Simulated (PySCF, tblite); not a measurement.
# C₇H₄FN: changes of charge, part 2 of 3

tblite 0.8.0 and PySCF 2.14.0. Atoms count from 0.

## 10. Geometry optimisation at PBE0-D3(BJ)/def2-SVP

This step treats C7H4FN+ (doublet), labelled `N#C[C]1C=CC(=[F+])C=C1` (the label fixes atoms and charge, not where charge and spin sit).

Job settings and geometry (Å):

```
{"job": {"xc": "PBE0", "basis": "def2-SVP", "d3": "d3bj", "grid": 1, "kind": "geom"}, "charge": 1, "multiplicity": 2}
N      3.543604    -0.509155    -0.501077
C      2.412305    -0.348811    -0.419103
C      1.046623    -0.149945    -0.132941
C      0.201130    -1.276440     0.014765
C     -1.150945    -1.084987     0.137930
C     -1.649931     0.235680     0.187439
F     -2.926133     0.419547     0.382542
C     -0.806793     1.364606     0.086336
C      0.545215     1.170953    -0.034523
H      0.621133    -2.272127    -0.009294
H     -1.838583    -1.916112     0.208432
H     -1.238325     2.355313     0.117948
H      1.223546     2.010236    -0.096306
```

Output:

```text
step   0  E = -422.60213500  max force = 0.053208
step   1  E = -422.60402546  max force = 0.011548
step   2  E = -422.60572978  max force = 0.006454
step   3  E = -422.60561125  max force = 0.010462
step   4  E = -422.60625044  max force = 0.002895
step   5  E = -422.60621698  max force = 0.003863
step   6  E = -422.60629658  max force = 0.000559
step   7  E = -422.60630372  max force = 0.000358
optimisation converged
```

Wall time 97 s (1 thread of AMD EPYC 7R43, shared host); peak memory 0.84 GiB.

Step by step: (the energy doesn't fall at every step)

| step | energy from step 0 (eV) | largest force component (eV/Å) |
| --- | --- | --- |
| 0 | 0.0000 | 2.7361 |
| 1 | -0.0514 | 0.5938 |
| 2 | -0.0978 | 0.3319 |
| 3 | -0.0946 | 0.5380 |
| 4 | -0.1120 | 0.1489 |
| 5 | -0.1111 | 0.1986 |
| 6 | -0.1132 | 0.0287 |
| 7 | -0.1134 | 0.0184 |

Close pairs (by a distance rule), those that changed most:

| bond | before (Å) | after (Å) | change (Å) |
| --- | --- | --- | --- |
| N0–C1 | 1.146 | 1.168 | +0.023 |
| C5–F6 | 1.304 | 1.284 | -0.020 |
| C2–C3 | 1.416 | 1.435 | +0.019 |
| C2–C8 | 1.416 | 1.435 | +0.018 |
| C4–H10 | 1.081 | 1.093 | +0.012 |
| C7–H11 | 1.081 | 1.093 | +0.012 |
| C8–H12 | 1.081 | 1.092 | +0.011 |
| C3–H9 | 1.081 | 1.092 | +0.011 |

The next job starts from the end point, and lists it.

```csv
at the end point,value
point group (found at 0.08 Å tolerance),C2v
"rotational constants (GHz, main isotopes)","5.366, 0.995, 0.840"
⟨S²⟩,0.774
```

## 11. Harmonic vibrations (C7H4FN+ (doublet), N#C[C]1C=CC(=[F+])C=C1): PBE0-D3(BJ)/def2-SVP

Job settings and geometry (Å):

```
{"job": {"xc": "PBE0", "basis": "def2-SVP", "d3": "d3bj", "grid": 2, "kind": "hessian"}, "charge": 1, "multiplicity": 2}
N      3.618011    -0.478167     0.052135
C      2.459566    -0.326104     0.046067
C      1.066281    -0.143397     0.024472
C      0.202684    -1.289102     0.037615
C     -1.152694    -1.110769     0.004132
C     -1.656638     0.217740    -0.041874
F     -2.929399     0.386511    -0.079501
C     -0.822432     1.369089    -0.048912
C      0.532592     1.187691    -0.015437
H      0.639855    -2.289422     0.072334
H     -1.857199    -1.945918     0.010573
H     -1.283584     2.359110    -0.081779
H      1.216469     2.039322    -0.020697
```

Output:

```text
coarse grid: 12232 points
cycle   1  E = -422.4423696574  dE =  1.886e+00  |g| = 4.579e-01  |ddm| = 3.271e+00
cycle   2  E = -421.5438490087  dE =  8.985e-01  |g| = 1.268e+00  |ddm| = 1.512e+00
cycle   3  E = -422.4886822871  dE = -9.448e-01  |g| = 3.427e-01  |ddm| = 1.370e+00
cycle   4  E = -422.5453454471  dE = -5.666e-02  |g| = 6.595e-02  |ddm| = 2.805e-01
cycle   5  E = -422.5480422635  dE = -2.697e-03  |g| = 4.281e-02  |ddm| = 1.306e-01
cycle   6  E = -422.5489605406  dE = -9.183e-04  |g| = 1.398e-02  |ddm| = 6.657e-02
cycle   7  E = -422.5490697920  dE = -1.093e-04  |g| = 1.136e-02  |ddm| = 2.625e-02
cycle   8  E = -422.5491640540  dE = -9.426e-05  |g| = 3.991e-03  |ddm| = 1.736e-02
cycle   9  E = -422.5491918149  dE = -2.776e-05  |g| = 1.936e-03  |ddm| = 9.250e-03
cycle  10  E = -422.5491998471  dE = -8.032e-06  |g| = 1.147e-03  |ddm| = 5.293e-03
final grid: 122544 points
cycle  11  E = -422.6063367363  dE = -2.646e-05  |g| = 4.444e-03  |ddm| = 3.102e-02
cycle  12  E = -422.6063293649  dE =  7.371e-06  |g| = 6.492e-03  |ddm| = 1.189e-02
cycle  13  E = -422.6063467406  dE = -1.738e-05  |g| = 1.436e-03  |ddm| = 7.292e-03
cycle  14  E = -422.6063476141  dE = -8.735e-07  |g| = 6.766e-04  |ddm| = 1.501e-03
cycle  15  E = -422.6063479061  dE = -2.919e-07  |g| = 2.434e-04  |ddm| = 6.633e-04
cycle  16  E = -422.6063481189  dE = -2.129e-07  |g| = 1.409e-04  |ddm| = 9.391e-04
cycle  17  E = -422.6063481758  dE = -5.688e-08  |g| = 6.395e-05  |ddm| = 6.302e-04
cycle  18  E = -422.6063481806  dE = -4.802e-09  |g| = 2.015e-05  |ddm| = 1.610e-04
cycle  19  E = -422.6063481810  dE = -3.818e-10  |g| = 1.785e-05  |ddm| = 5.285e-05
cycle  20  E = -422.6063481813  dE = -2.469e-10  |g| = 7.836e-06  |ddm| = 3.209e-05
cycle  21  E = -422.6063481814  dE = -1.131e-10  |g| = 2.420e-06  |ddm| = 2.621e-05
cycle  22  E = -422.6063481814  dE = -6.480e-12  |g| = 1.681e-06  |ddm| = 5.124e-06
converged SCF energy = -422.6063481814

mode    cm-1
  1      87.9
  2     149.1
  3     229.2
  4     367.6
  5     401.3
  6     407.3
  7     416.3
  8     538.2
  9     557.9
 10     612.6
 11     704.4
 12     746.3
 13     795.2
 14     852.4
 15     881.9
 16     990.2
 17    1015.0
 18    1016.5
 19    1128.6
 20    1174.3
 21    1264.1
 22    1273.6
 23    1373.9
 24    1396.5
 25    1455.2
 26    1531.9
 27    1547.0
 28    1717.6
 29    2256.5
 30    3237.9
 31    3238.7
 32    3248.1
 33    3249.4
ZPE 238.433  H(298)-E 259.679  G(298)-E 155.154 kJ/mol  S 350.58 J/(mol K)
```

It took 13 min on 1 thread of AMD EPYC 7R43, shared host; peak memory 2.4 GiB.

Zero-point energy 238.43 kJ/mol (xTB gave 224.37).

## 12. Single point (C₇H₄FN): wB97X-D3(BJ)/ma-def2-TZVP

Geometry: PBE0-D3(BJ)/def2-SVP, that of another charge or spin state.

Settings changed since step 11:

```diff
@@ -1,2 +1,2 @@
-{"job": {"xc": "PBE0", "basis": "def2-SVP", "d3": "d3bj", "grid": 2, "kind": "hessian"}, "charge": 1, "multiplicity": 2}
+{"job": {"kind": "sp", "xc": "wB97X", "basis": "ma-def2-TZVP", "d3": "d3bj", "grid": 2}, "charge": 0, "multiplicity": 1}
 N      3.618011    -0.478167     0.052135
```

Output:

```text
coarse grid: 12232 points
cycle   1  E = -423.9277994388  dE =  2.001e+00  |g| = 6.955e-01  |ddm| = 3.763e+00
cycle   2  E = -423.8795363707  dE =  4.826e-02  |g| = 9.282e-01  |ddm| = 1.490e+00
cycle   3  E = -424.0411108855  dE = -1.616e-01  |g| = 1.054e-01  |ddm| = 6.753e-01
cycle   4  E = -424.0427407495  dE = -1.630e-03  |g| = 6.842e-02  |ddm| = 1.970e-01
cycle   5  E = -424.0437149222  dE = -9.742e-04  |g| = 1.160e-02  |ddm| = 7.523e-02
cycle   6  E = -424.0437466831  dE = -3.176e-05  |g| = 3.813e-03  |ddm| = 2.027e-02
cycle   7  E = -424.0437503955  dE = -3.712e-06  |g| = 9.502e-04  |ddm| = 6.585e-03
final grid: 122544 points
cycle   8  E = -424.0212869840  dE = -6.167e-05  |g| = 5.036e-03  |ddm| = 1.640e-01
cycle   9  E = -424.0212879165  dE = -9.325e-07  |g| = 4.683e-03  |ddm| = 1.197e-02
cycle  10  E = -424.0212906808  dE = -2.764e-06  |g| = 4.826e-04  |ddm| = 2.441e-03
cycle  11  E = -424.0212907273  dE = -4.653e-08  |g| = 2.318e-04  |ddm| = 1.179e-03
cycle  12  E = -424.0212907406  dE = -1.332e-08  |g| = 7.771e-05  |ddm| = 4.091e-04
cycle  13  E = -424.0212907423  dE = -1.638e-09  |g| = 4.070e-05  |ddm| = 1.102e-04
converged SCF energy = -424.0212907423
```

It took 35 s on 1 thread of AMD EPYC 7R43, shared host; peak memory 1.5 GiB.

## 13. Single point (C7H4FN+ (doublet), N#C[C]1C=CC(=[F+])C=C1): wB97X-D3(BJ)/ma-def2-TZVP

Geometry: PBE0-D3(BJ)/def2-SVP.

Settings changed since step 12:

```diff
@@ -1,2 +1,2 @@
-{"job": {"kind": "sp", "xc": "wB97X", "basis": "ma-def2-TZVP", "d3": "d3bj", "grid": 2}, "charge": 0, "multiplicity": 1}
+{"job": {"kind": "sp", "xc": "wB97X", "basis": "ma-def2-TZVP", "d3": "d3bj", "grid": 2}, "charge": 1, "multiplicity": 2}
 N      3.618011    -0.478167     0.052135
```

Output:

```text
final grid: 122544 points
cycle   1  E = -423.6671132767  dE = -2.087e-02  |g| = 1.418e-01  |ddm| = 4.801e-01
cycle   2  E = -423.6698083910  dE = -2.695e-03  |g| = 1.303e-01  |ddm| = 2.951e-01
cycle   3  E = -423.6771317783  dE = -7.323e-03  |g| = 3.860e-02  |ddm| = 1.111e-01
cycle   4  E = -423.6778083125  dE = -6.765e-04  |g| = 1.039e-02  |ddm| = 3.281e-02
cycle   5  E = -423.6779960870  dE = -1.878e-04  |g| = 6.363e-03  |ddm| = 2.092e-02
cycle   6  E = -423.6780850906  dE = -8.900e-05  |g| = 3.070e-03  |ddm| = 1.584e-02
cycle   7  E = -423.6781012105  dE = -1.612e-05  |g| = 1.668e-03  |ddm| = 5.750e-03
cycle   8  E = -423.6781105313  dE = -9.321e-06  |g| = 8.243e-04  |ddm| = 5.753e-03
cycle   9  E = -423.6781140993  dE = -3.568e-06  |g| = 4.301e-04  |ddm| = 3.227e-03
cycle  10  E = -423.6781148422  dE = -7.428e-07  |g| = 2.508e-04  |ddm| = 1.620e-03
cycle  11  E = -423.6781150203  dE = -1.782e-07  |g| = 9.380e-05  |ddm| = 1.125e-03
cycle  12  E = -423.6781150496  dE = -2.930e-08  |g| = 6.068e-05  |ddm| = 3.408e-04
cycle  13  E = -423.6781150563  dE = -6.703e-09  |g| = 4.733e-05  |ddm| = 1.163e-04
converged SCF energy = -423.6781150563
```

Wall time 79 s (1 thread of AMD EPYC 7R43, shared host); peak memory 1.8 GiB.

## 14. Single point (C7H4FN): wB97X-D3(BJ)/ma-def2-TZVP in acetonitrile

Geometry: PBE0-D3(BJ)/def2-SVP.

Job settings and geometry (Å):

```
{"job": {"kind": "sp", "xc": "wB97X", "basis": "ma-def2-TZVP", "d3": "d3bj", "grid": 2, "solvent": "acetonitrile"}, "charge": 0, "multiplicity": 1}
N      3.603817    -0.518923    -0.475435
C      2.466220    -0.352878    -0.325746
C      1.061559    -0.151494    -0.141144
C      0.202479    -1.255169    -0.022696
C     -1.160783    -1.062375     0.156451
C     -1.655486     0.236406     0.215393
F     -2.957008     0.422552     0.386878
C     -0.823947     1.346024     0.100598
C      0.538954     1.149594    -0.078384
H      0.612132    -2.265361    -0.072425
H     -1.850070    -1.902723     0.251224
H     -1.255759     2.346591     0.153434
H      1.209515     2.005542    -0.170545
```

Output:

```text
final grid: 122544 points
cycle   1  E = -424.0404283302  dE = -1.249e-03  |g| = 4.933e-02  |ddm| = 3.752e-01
cycle   2  E = -424.0402413891  dE =  1.869e-04  |g| = 6.123e-02  |ddm| = 1.657e-01
cycle   3  E = -424.0409930334  dE = -7.516e-04  |g| = 6.397e-03  |ddm| = 3.772e-02
cycle   4  E = -424.0410130050  dE = -1.997e-05  |g| = 3.114e-03  |ddm| = 4.445e-02
cycle   5  E = -424.0410164999  dE = -3.495e-06  |g| = 5.209e-04  |ddm| = 1.566e-02
cycle   6  E = -424.0410167158  dE = -2.159e-07  |g| = 3.288e-04  |ddm| = 3.025e-03
cycle   7  E = -424.0410167763  dE = -6.050e-08  |g| = 1.369e-04  |ddm| = 1.054e-03
cycle   8  E = -424.0410167901  dE = -1.376e-08  |g| = 4.026e-05  |ddm| = 5.034e-04
cycle   9  E = -424.0410167916  dE = -1.524e-09  |g| = 1.451e-05  |ddm| = 2.618e-04
converged SCF energy = -424.0410167916
```

Wall time 36 s (1 thread of AMD EPYC 7R43, shared host); peak memory 1.7 GiB.

## 15. Single point (C₇H₄FN+ (doublet), N#C[C]1C=CC(=[F+])C=C1): wB97X-D3(BJ)/ma-def2-TZVP in acetonitrile

Geometry: PBE0-D3(BJ)/def2-SVP.

Job settings and geometry (Å):

```
{"job": {"kind": "sp", "xc": "wB97X", "basis": "ma-def2-TZVP", "d3": "d3bj", "grid": 2, "solvent": "acetonitrile"}, "charge": 1, "multiplicity": 2}
N      3.618011    -0.478167     0.052135
C      2.459566    -0.326104     0.046067
C      1.066281    -0.143397     0.024472
C      0.202684    -1.289102     0.037615
C     -1.152694    -1.110769     0.004132
C     -1.656638     0.217740    -0.041874
F     -2.929399     0.386511    -0.079501
C     -0.822432     1.369089    -0.048912
C      0.532592     1.187691    -0.015437
H      0.639855    -2.289422     0.072334
H     -1.857199    -1.945918     0.010573
H     -1.283584     2.359110    -0.081779
H      1.216469     2.039322    -0.020697
```

Output:

```text
final grid: 122544 points
cycle   1  E = -423.7706802474  dE = -1.998e-03  |g| = 5.606e-02  |ddm| = 4.098e-01
cycle   2  E = -423.7700641160  dE =  6.161e-04  |g| = 7.159e-02  |ddm| = 1.701e-01
cycle   3  E = -423.7722053502  dE = -2.141e-03  |g| = 7.639e-03  |ddm| = 4.324e-02
cycle   4  E = -423.7723178809  dE = -1.125e-04  |g| = 4.708e-03  |ddm| = 4.284e-02
cycle   5  E = -423.7723659699  dE = -4.809e-05  |g| = 2.439e-03  |ddm| = 2.019e-02
cycle   6  E = -423.7723903198  dE = -2.435e-05  |g| = 1.700e-03  |ddm| = 7.865e-03
cycle   7  E = -423.7724083781  dE = -1.806e-05  |g| = 8.972e-04  |ddm| = 8.359e-03
cycle   8  E = -423.7724132847  dE = -4.907e-06  |g| = 4.609e-04  |ddm| = 4.723e-03
cycle   9  E = -423.7724143295  dE = -1.045e-06  |g| = 2.668e-04  |ddm| = 2.139e-03
cycle  10  E = -423.7724145545  dE = -2.250e-07  |g| = 9.300e-05  |ddm| = 1.125e-03
cycle  11  E = -423.7724145889  dE = -3.442e-08  |g| = 5.350e-05  |ddm| = 4.035e-04
cycle  12  E = -423.7724145983  dE = -9.362e-09  |g| = 3.237e-05  |ddm| = 2.851e-04
converged SCF energy = -423.7724145983
```

It took 65 s on 1 thread of AMD EPYC 7R43, shared host; peak memory 1.7 GiB.

## 16. Changes of charge: wB97X-D3(BJ)/ma-def2-TZVP

This step combines the energies above: geometries from PBE0-D3(BJ)/def2-SVP, zero-point and thermal terms from PBE0-D3(BJ)/def2-SVP.

Job settings and geometry (Å):

```
{"job": {"kind": "rx", "dirs": [1], "geom": {"xc": "PBE0", "basis": "def2-SVP", "d3": "d3bj", "grid": 1}, "hess": 1, "level": {"xc": "wB97X", "basis": "ma-def2-TZVP", "d3": "d3bj", "solvents": ["acetonitrile"]}}, "charge": 0, "multiplicity": 1}
N      3.603817    -0.518923    -0.475435
C      2.466220    -0.352878    -0.325746
C      1.061559    -0.151494    -0.141144
C      0.202479    -1.255169    -0.022696
C     -1.160783    -1.062375     0.156451
C     -1.655486     0.236406     0.215393
F     -2.957008     0.422552     0.386878
C     -0.823947     1.346024     0.100598
C      0.538954     1.149594    -0.078384
H      0.612132    -2.265361    -0.072425
H     -1.850070    -1.902723     0.251224
H     -1.255759     2.346591     0.153434
H      1.209515     2.005542    -0.170545
```

Output (the driver's rows laid out field by field):

```text
ionisation and electron attachment, wB97X-D3(BJ)/ma-def2-TZVP // PBE0-D3(BJ)/def2-SVP

row 1
  change                  oxidation
  charge                  1
  multiplicity            2
  vertical_ev             9.718
  vertical_s2             0.785
  formula                 C7H4FN
  smiles                  N#C[C]1C=CC(=[F+])C=C1
  kept                    yes
  pieces                  1
  point_group             C2v
  adiabatic_electronic_ev 9.5717
  adiabatic_ev            9.5386
  free_energy_ev          9.5131
  s2                      0.79
  bonds_moved             5 6 1.326 1.284; 2 3 1.404 1.435; 2 8 1.404 1.435; 4 5 1.391 1.422
  spin_on                 2 C 0.392; 0 N 0.308; 5 C 0.274; 1 C -0.143
  charge_moved            0 N 0.191; 2 C 0.154; 5 C 0.143; 6 F 0.118
  vertical_back_ev        9.3383
  relaxation_parent_ev    0.2334
  relaxation_ion_ev       0.1462
  reorganisation_ev       0.3796
  solution                solvent acetonitrile, absolute_potential_v 7.2504, solvation_parent_kj -29.27, solvation_ion_kj -247.58
```

Wall time 26 min (1 thread of AMD EPYC 7R43, shared host); peak memory 1.7 GiB.

Energy taken up on oxidation, or given off on reduction (eV; adiabatic with zero-point energy):

| change | product | vertical | adiabatic | free energy | reorganisation | ⟨S²⟩ |
| --- | --- | --- | --- | --- | --- | --- |
| oxidation (multiplicity 2) | N#C[C]1C=CC(=[F+])C=C1 | 9.72 | 9.54 | 9.51 | 0.38 | 0.79 |

On oxidation to multiplicity 2 charge changes most on N0 (+0.19 e), C2 (+0.15 e), C5 (+0.14 e); the spin sits on C2 (0.39), N0 (0.31), C5 (0.27); the bond C5–F6 goes from 1.326 to 1.284 Å; the absolute potential is 7.25 V in acetonitrile.

## 17. Single point (C7H4FN): LC-wPBE/6-311+G**

Geometry: PBE0-D3(BJ)/def2-SVP.

Settings changed since step 16:

```diff
@@ -1,2 +1,2 @@
-{"job": {"kind": "rx", "dirs": [1], "geom": {"xc": "PBE0", "basis": "def2-SVP", "d3": "d3bj", "grid": 1}, "hess": 1, "level": {"xc": "wB97X", "basis": "ma-def2-TZVP", "d3": "d3bj", "solvents": ["acetonitrile"]}}, "charge": 0, "multiplicity": 1}
+{"job": {"kind": "sp", "xc": "LC-wPBE", "basis": "6-311+G**", "grid": 4, "scf": {"guess": "1e", "max_cycle": 100, "fallback": true}}, "charge": 0, "multiplicity": 1}
 N      3.603817    -0.518923    -0.475435
```

Output:

```text
final grid: 319800 points
cycle   1  E = -115.0098441487  dE =  2.081e+02  |g| = 2.456e+01  |ddm| = 5.338e+03
cycle   2  E = -141.5537578268  dE = -2.654e+01  |g| = 2.281e+01  |ddm| = 5.302e+03
cycle   3  E = -269.0347961003  dE = -1.275e+02  |g| = 1.898e+01  |ddm| = 4.245e+02
cycle   4  E = -340.0686512734  dE = -7.103e+01  |g| = 1.178e+01  |ddm| = 6.550e+03
cycle   5  E = -333.0610555454  dE =  7.008e+00  |g| = 1.310e+01  |ddm| = 6.582e+03
cycle   6  E = -406.9627340079  dE = -7.390e+01  |g| = 5.691e+00  |ddm| = 2.127e+02
cycle   7  E = -382.3610372177  dE =  2.460e+01  |g| = 1.077e+01  |ddm| = 3.106e+02
cycle   8  E = -421.7491765003  dE = -3.939e+01  |g| = 2.579e+00  |ddm| = 3.115e+02
cycle   9  E = -423.1352381568  dE = -1.386e+00  |g| = 1.312e+00  |ddm| = 6.614e+00
cycle  10  E = -423.3874308308  dE = -2.522e-01  |g| = 7.716e-01  |ddm| = 3.583e+00
cycle  11  E = -423.5185152282  dE = -1.311e-01  |g| = 1.931e-01  |ddm| = 1.577e+00
cycle  12  E = -423.5293358774  dE = -1.082e-02  |g| = 9.710e-02  |ddm| = 1.062e+00
cycle  13  E = -423.5320678378  dE = -2.732e-03  |g| = 3.673e-02  |ddm| = 2.865e-01
cycle  14  E = -423.5323618525  dE = -2.940e-04  |g| = 1.178e-02  |ddm| = 1.391e-01
cycle  15  E = -423.5324147965  dE = -5.294e-05  |g| = 6.159e-03  |ddm| = 1.069e-01
cycle  16  E = -423.5324341910  dE = -1.939e-05  |g| = 1.347e-03  |ddm| = 5.862e-02
cycle  17  E = -423.5324363571  dE = -2.166e-06  |g| = 5.509e-04  |ddm| = 2.241e-02
cycle  18  E = -423.5324365243  dE = -1.672e-07  |g| = 2.742e-04  |ddm| = 5.046e-03
cycle  19  E = -423.5324365703  dE = -4.600e-08  |g| = 1.173e-04  |ddm| = 1.253e-03
cycle  20  E = -423.5324365754  dE = -5.113e-09  |g| = 6.184e-05  |ddm| = 5.793e-04
converged SCF energy = -423.5324365754
```

Run time: 1.9 min. Hardware: 1 thread of AMD EPYC 7R43, shared host; peak memory 1.2 GiB.

(Part 2 of 3 ends here.)
